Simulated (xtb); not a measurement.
# C2H6OSi (SMILES CC1O[SiH2]1): GFN0-xTB

Wanted: a geometry optimisation of C2H6OSi. 

The results are computed with xtb 6.7.1.

2 further runs of the same task are left out: 2 set aside as unsound or not needed.

### 1 The molecule

C2H6OSi: 10 atoms, total charge 0, spin state singlet. As SMILES, `CC1O[SiH2]1`. The run starts from this shape.

Bond lengths: C1–C2 1.606 Å, C2–O3 1.251 Å, C2–Si4 1.741 Å, O3–Si4 1.640 Å, C1–H5 1.087 Å, C1–H6 1.088 Å, C1–H7 1.090 Å, C2–H8 1.179 Å, Si4–H9 1.447 Å, Si4–H10 1.448 Å. Some angles: C1–C2–O3 121.4°, C1–C2–Si4 125.1°, O3–C2–Si4 64.0°, C2–O3–Si4 72.7°, C2–Si4–O3 43.3°, C1–C2–H8 102.0°, O3–C2–H8 120.1°, Si4–C2–H8 122.1°, C2–C1–H5 106.0°, C2–C1–H6 116.8°.

### 2 A structure relaxation at GFN0-xTB

coord

```
$coord
     -1.444185396223      1.154225819660     -1.834508327264  c
     -0.260088675711     -1.035044572432     -0.099221959900  c
      1.903332152723     -1.894110289235     -0.508676478227  o
      1.951765833297     -0.565821796235      2.290782700055  si
     -0.010091137506      2.620823367721     -1.950405230488  h
     -3.210474610388      1.990996547644     -1.194212424457  h
     -1.731008027418      0.379759362005     -3.721324273658  h
     -1.986858047432     -2.422950145211      0.141181438771  h
      2.070308353095     -2.312155502525      4.392063664333  h
      3.256300468910      1.835906724596      2.417545528495  h
$end
```

On the command line:

```console
$ xtb coord -o loose --uhf 0 --gfn 0 > xtb.out 2> xtb.err
```

The program printed:

```text
* xtb version 6.7.1
[...]
          :  # basis functions                  34          :
[...]
          :  # electrons                        24          :
[...]
 Zeroth order Hamiltonian       ...        0 min,  0.000 sec ( 12.031%)
[...]
   *** GEOMETRY OPTIMIZATION CONVERGED AFTER 7 ITERATIONS ***
[...]
         ::                     SUMMARY                     ::
         :::::::::::::::::::::::::::::::::::::::::::::::::::::
         :: total energy             -12.606853868821 Eh    ::
         :: gradient norm              0.001512750177 Eh/a0 ::
         :: HOMO-LUMO gap              4.043043868244 eV    ::
         ::.................................................::
         :: H0 energy                -12.676317082149 Eh    ::
         :: repulsion energy           0.153972157253 Eh    ::
         :: electrostat energy        -0.069549219725 Eh    ::
         :: -> Gsolv                   0.000000000000 Eh    ::
         ::    -> Gsasa                0.000000000000 Eh    ::
         ::    -> Gshift               0.000000000000 Eh    ::
         :: dispersion energy         -0.002156540138 Eh    ::
         :: short-range corr.         -0.012803184062 Eh    ::
         :: add. restraining           0.000000000000 Eh    ::
         :: total charge               0.000000000000 e     ::
         :::::::::::::::::::::::::::::::::::::::::::::::::::::
[...]
        12        2.0000           -0.3945486             -10.7362 (HOMO)
        13                         -0.2459694              -6.6932 (LUMO)
[...]
     #   Z          covCN         q      C6AA      α(0)
     1   6 c        3.754    -0.350    31.298     8.073
     2   6 c        3.626    -0.017    23.766     7.098
     3   8 o        1.612    -0.456    21.829     6.318
     4  14 si       3.507     0.569   137.584    21.887
     5   1 h        0.924     0.133     1.513     1.924
     6   1 h        0.924     0.107     1.720     2.051
     7   1 h        0.924     0.143     1.438     1.875
     8   1 h        0.925     0.085     1.929     2.172
     9   1 h        0.925    -0.107     5.828     3.775
    10   1 h        0.925    -0.106     5.791     3.763
[...]
     #   Z sym  total        # sym  WBO       # sym  WBO       # sym  WBO
 ---------------------------------------------------------------------------
     1   6 c    3.980 --     2 c    1.020     6 h    0.976     5 h    0.975
                             7 h    0.975
     2   6 c    3.828 --     1 c    1.020     8 h    0.966     3 o    0.929
                             4 si   0.891
     3   8 o    2.170 --     4 si   1.161     2 c    0.929
     4  14 si   3.908 --     3 o    1.161    10 h    0.900     9 h    0.900
                             2 c    0.891
     5   1 h    0.986 --     1 c    0.975
     6   1 h    0.986 --     1 c    0.976
     7   1 h    0.987 --     1 c    0.975
     8   1 h    1.003 --     2 c    0.966
     9   1 h    0.934 --     4 si   0.900
    10   1 h    0.933 --     4 si   0.900
[...]
          | TOTAL ENERGY              -12.606853868821 Eh   |
          | GRADIENT NORM               0.001512750177 Eh/α |
          | HOMO-LUMO GAP               4.043043868244 eV   |
           -------------------------------------------------
[...]
```

Standard error:

```text
normal termination of xtb
```

Wall time 0.069 s (1 thread of Intel Xeon Platinum 8259CL at 2.50GHz (Skylake/Cascade Lake), shared host).

The path in brief:

```tsv
step	energy from the first frame kept (eV)
0	0.0000
1	-0.6327
2	-0.9734
3	-0.9967
4	-1.0004
5	-1.0024
6	-1.0030
```

After the run. Bond lengths: C1–C2 1.512 Å, C2–O3 1.465 Å, C2–Si4 1.829 Å, O3–Si4 1.622 Å, C1–H5 1.091 Å, C1–H6 1.090 Å, C1–H7 1.093 Å, C2–H8 1.090 Å, Si4–H9 1.432 Å, Si4–H10 1.434 Å. Some angles: C1–C2–O3 112.4°, C1–C2–Si4 125.1°, O3–C2–Si4 57.7°, C2–O3–Si4 72.5°, C2–Si4–O3 49.8°, C1–C2–H8 112.5°, O3–C2–H8 111.2°, Si4–C2–H8 121.3°, C2–C1–H5 109.6°, C2–C1–H6 109.8°.

### 3 Outcome

At GFN0-xTB:

```
                      quantity         value
       total energy at the end  -12.60685 Eh
                 dipole moment        2.06 D
                   HOMO energy     -10.74 eV
                   LUMO energy      -6.69 eV
                 HOMO–LUMO gap       4.04 eV
             dispersion energy  -5.66 kJ/mol
mean polarisability (D4 model)    58.9 bohr³
```

**Reading.** At the final geometry: Bond lengths: C1–C2 1.512 Å, C2–O3 1.465 Å, C2–Si4 1.829 Å, O3–Si4 1.622 Å, C1–H5 1.091 Å, C1–H6 1.090 Å, C1–H7 1.093 Å, C2–H8 1.090 Å, Si4–H9 1.432 Å, Si4–H10 1.434 Å. Some angles: C1–C2–O3 112.4°, C1–C2–Si4 125.1°, O3–C2–Si4 57.7°, C2–O3–Si4 72.5°, C2–Si4–O3 49.8°, C1–C2–H8 112.5°, O3–C2–H8 111.2°, Si4–C2–H8 121.3°, C2–C1–H5 109.6°, C2–C1–H6 109.8°. The optimisation took 7 steps and changed the energy by -1.003 eV.
